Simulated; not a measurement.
**Nudged elastic band run: Ti4ClO8**

Input:

```yaml
crystal:
  lattice:
    - [6.520514, 0.0, 0.0]
    - [0.0, 5.9464, 0.0]
    - [0.0, 0.0, 16.25097]
  atoms:
    - { symbol: Ti, position: [0.0, 0.0, 0.0615348] }
    - { symbol: Ti, position: [0.5, 0.25, 0.0615348] }
    - { symbol: O, position: [-0.00076914, 0.00158793, 0.16888259] }
    - { symbol: O, position: [0.1947, 0.25, 0.0615348] }
    - { symbol: O, position: [0.5, 0.0, 0.1396559] }
    - { symbol: O, position: [0.8053, 0.25, 0.0615348] }
    - { symbol: Ti, position: [0.49653234, 0.00037254, 0.27683254] }
    - { symbol: Ti, position: [-0.00462419, 0.25096786, 0.2673945] }
    - { symbol: O, position: [0.50086162, -0.03055401, 0.3823764] }
    - { symbol: O, position: [0.69418023, 0.25411091, 0.26060761] }
    - { symbol: O, position: [0.99890419, -0.00105993, 0.329533] }
    - { symbol: O, position: [0.30455242, 0.25579378, 0.26290306] }
    - { symbol: Ti, position: [0.0, 0.5, 0.0615348] }
    - { symbol: Ti, position: [0.5, 0.75, 0.0615348] }
    - { symbol: O, position: [-0.00046075, 0.49824303, 0.16881846] }
    - { symbol: O, position: [0.1947, 0.75, 0.0615348] }
    - { symbol: O, position: [0.5, 0.5, 0.1396559] }
    - { symbol: O, position: [0.8053, 0.75, 0.0615348] }
    - { symbol: Ti, position: [0.49800192, 0.50211795, 0.2660007] }
    - { symbol: Ti, position: [0.00028933, 0.74996178, 0.26585481] }
    - { symbol: O, position: [0.48893708, 0.52368428, 0.38718405] }
    - { symbol: O, position: [0.69446879, 0.74394835, 0.25876967] }
    - { symbol: O, position: [0.99840964, 0.50155008, 0.32988001] }
    - { symbol: O, position: [0.30161176, 0.74595369, 0.2558078] }
    - { symbol: Cl, position: [0.60404344, 0.70278855, 0.44226212] }
    - { symbol: Cl, position: [0.75255861, 0.46578593, 0.52682838] }
basis:
  ecutwfc: 420.0
kpoints:
  mp_grid: { grid: [2, 2, 1] }
hamiltonian:
  xc: pbesol
  pseudopotentials: { kind: paw, paw: { folder: soft_1 } }
scf:
  occupations: { method: gaussian, width: 0.02 }
  lower_state_search: "off"
neb:
  images: 7
  f_tol: 0.05
  initial_path: idpp
  max_iterations: 13
  constraints: [{ sites: [0, 1, 3, 4, 5, 12, 13, 15, 16, 17] }]
  final_atoms:
    - { symbol: Ti, position: [0.0, 0.0, 0.06153479] }
    - { symbol: Ti, position: [0.50000004, 0.25, 0.06153479] }
    - { symbol: O, position: [-0.00026222, 2.38e-06, 0.16971341] }
    - { symbol: O, position: [0.19470001, 0.25, 0.06153479] }
    - { symbol: O, position: [0.50000004, 0.0, 0.13965592] }
    - { symbol: O, position: [0.80530006, 0.25, 0.06153479] }
    - { symbol: Ti, position: [0.50785792, 4.38e-06, 0.28204865] }
    - { symbol: Ti, position: [0.00681537, 0.26203515, 0.26184312] }
    - { symbol: O, position: [0.51879742, 4.63e-06, 0.38204109] }
    - { symbol: O, position: [0.70312695, 0.25901581, 0.25780405] }
    - { symbol: O, position: [0.98397108, 2.76e-06, 0.33702016] }
    - { symbol: O, position: [0.29626502, 0.25191524, 0.26115287] }
    - { symbol: Ti, position: [0.0, 0.5, 0.06153479] }
    - { symbol: Ti, position: [0.50000004, 0.75, 0.06153479] }
    - { symbol: O, position: [0.0030966, 0.49999712, 0.17072342] }
    - { symbol: O, position: [0.19470001, 0.75, 0.06153479] }
    - { symbol: O, position: [0.50000004, 0.5, 0.13965592] }
    - { symbol: O, position: [0.80530006, 0.75, 0.06153479] }
    - { symbol: Ti, position: [0.50740866, 0.50000486, 0.27219164] }
    - { symbol: Ti, position: [0.00680024, 0.73796214, 0.26183795] }
    - { symbol: O, position: [0.50516885, 0.5000322, 0.38353328] }
    - { symbol: O, position: [0.70315025, 0.74101313, 0.25779593] }
    - { symbol: O, position: [1.00191678, 0.50000393, 0.32906763] }
    - { symbol: O, position: [0.29628065, 0.74807, 0.2611568] }
    - { symbol: Cl, position: [1.06713867, 0.99997271, 0.43360486] }
    - { symbol: Cl, position: [0.65454259, 0.49962411, 0.46306146] }
  order_check: false
```

Command:

```bash
$ dft run input.yaml --threads 2 --pin off --max-ram 5120MiB --backend cpu --events-out ev --progress --plain --runs-dir out
```

Output, in part (warnings, iteration lines):

```
NEB end point (image 0): max|allowed force component| = 2.830e-2 eV/Å (the criterion of neb.relax_end_points is 1.000e-2)
NEB end point (image 8): max|allowed force component| = 2.216e-2 eV/Å (the criterion of neb.relax_end_points is 1.000e-2)
NEB iter   1: max|band force component| = 3.408e0 eV/Å  barrier→ = 3.9496 eV  barrier← = 2.8490 eV  Δτ_max = 0.2000 Å  (304 SCF iters)
NEB iter   2: max|band force component| = 2.905e0 eV/Å  barrier→ = 2.8914 eV  barrier← = 1.7908 eV  Δτ_max = 0.2000 Å  (178 SCF iters)
NEB iter   3: max|band force component| = 4.015e0 eV/Å  barrier→ = 2.3144 eV  barrier← = 1.2138 eV  Δτ_max = 0.1032 Å  (195 SCF iters)
NEB iter   4: max|band force component| = 1.521e0 eV/Å  barrier→ = 2.0336 eV  barrier← = 0.9330 eV  Δτ_max = 0.2000 Å  (162 SCF iters)
NEB iter   5: max|band force component| = 2.128e0 eV/Å  barrier→ = 1.9830 eV  barrier← = 0.8824 eV  Δτ_max = 0.1026 Å  (164 SCF iters)
NEB iter   6: max|band force component| = 1.754e0 eV/Å  barrier→ = 1.9310 eV  barrier← = 0.8303 eV  Δτ_max = 0.1004 Å  (156 SCF iters)
NEB iter   7: max|band force component| = 1.644e0 eV/Å  barrier→ = 1.8996 eV  barrier← = 0.7990 eV  Δτ_max = 0.1018 Å  (160 SCF iters)
NEB iter   8: max|band force component| = 6.835e-1 eV/Å  barrier→ = 1.8716 eV  barrier← = 0.7710 eV  Δτ_max = 0.2000 Å  (158 SCF iters)
NEB iter   9: max|band force component| = 7.804e-1 eV/Å  barrier→ = 1.8068 eV  barrier← = 0.7062 eV  Δτ_max = 0.1018 Å  (163 SCF iters)
NEB iter  10: max|band force component| = 9.873e-1 eV/Å  barrier→ = 1.7930 eV  barrier← = 0.6924 eV  Δτ_max = 0.0507 Å  (147 SCF iters)
NEB iter  11: max|band force component| = 1.257e0 eV/Å  barrier→ = 1.7668 eV  barrier← = 0.6661 eV  Δτ_max = 0.0505 Å  (122 SCF iters)
NEB iter  12: max|band force component| = 1.338e0 eV/Å  barrier→ = 1.7628 eV  barrier← = 0.6622 eV  Δτ_max = 0.1035 Å  (137 SCF iters)
NEB iter  13: max|band force component| = 9.008e-1 eV/Å  barrier→ = 1.7898 eV  barrier← = 0.6892 eV  Δτ_max = 0.0504 Å  (148 SCF iters)
Error: NEB band did not converge after 13 iterations: max|band force component| = 9.01e-1 eV/Å (threshold 5.0e-2); raise `neb.max_iterations` in a new run, which can start from the last band evaluated (`neb.initial_path`, with `crystal.atoms` and `neb.final_atoms` set to its first and last images), …
```

The run ended unconverged. The band didn't meet its force threshold, so its energies are provisional: the largest band force was still 0.90 eV/Å, and over the last iterations the top moved between 1.76 and 1.79 eV. Inner images lie below an end point, which means an intermediate or an end that isn't the lowest structure nearby. Limits of this set-up: coarse k mesh, thin slab, slab without dipole correction, no dispersion correction for a molecule that may bind weakly, PAW files made for another functional.

Final band (atoms are numbered from 1 in the order of the input):

```json
{"image": "0", "path coordinate (Å)": "0.00", "energy (eV)": "0.00", "O21–Cl25 (Å)": "1.58", "Cl25–Cl26 (Å)": "2.19", "O11–Cl25 (Å)": "3.62"}
{"image": "1", "path coordinate (Å)": "0.84", "energy (eV)": "0.96", "O21–Cl25 (Å)": "2.00", "Cl25–Cl26 (Å)": "2.13", "O11–Cl25 (Å)": "3.30"}
{"image": "2", "path coordinate (Å)": "1.69", "energy (eV)": "1.79", "O21–Cl25 (Å)": "2.87", "Cl25–Cl26 (Å)": "2.01", "O11–Cl25 (Å)": "3.15"}
{"image": "3", "path coordinate (Å)": "2.54", "energy (eV)": "0.80", "O21–Cl25 (Å)": "2.79", "Cl25–Cl26 (Å)": "2.04", "O11–Cl25 (Å)": "3.24"}
{"image": "4", "path coordinate (Å)": "3.46", "energy (eV)": "0.60", "O21–Cl25 (Å)": "3.00", "Cl25–Cl26 (Å)": "2.06", "O11–Cl25 (Å)": "3.08"}
{"image": "5", "path coordinate (Å)": "4.37", "energy (eV)": "1.14", "O21–Cl25 (Å)": "3.11", "Cl25–Cl26 (Å)": "2.17", "O11–Cl25 (Å)": "2.44"}
{"image": "6", "path coordinate (Å)": "5.28", "energy (eV)": "1.26", "O21–Cl25 (Å)": "3.76", "Cl25–Cl26 (Å)": "3.28", "O11–Cl25 (Å)": "1.67"}
{"image": "7", "path coordinate (Å)": "6.20", "energy (eV)": "1.13", "O21–Cl25 (Å)": "4.32", "Cl25–Cl26 (Å)": "3.68", "O11–Cl25 (Å)": "1.65"}
{"image": "8", "path coordinate (Å)": "7.11", "energy (eV)": "1.10", "O21–Cl25 (Å)": "4.20", "Cl25–Cl26 (Å)": "4.04", "O11–Cl25 (Å)": "1.66"}
```

Run time: 31 min on 2 threads of Arm Neoverse V2 (shared host), peak memory 2.2 GiB.
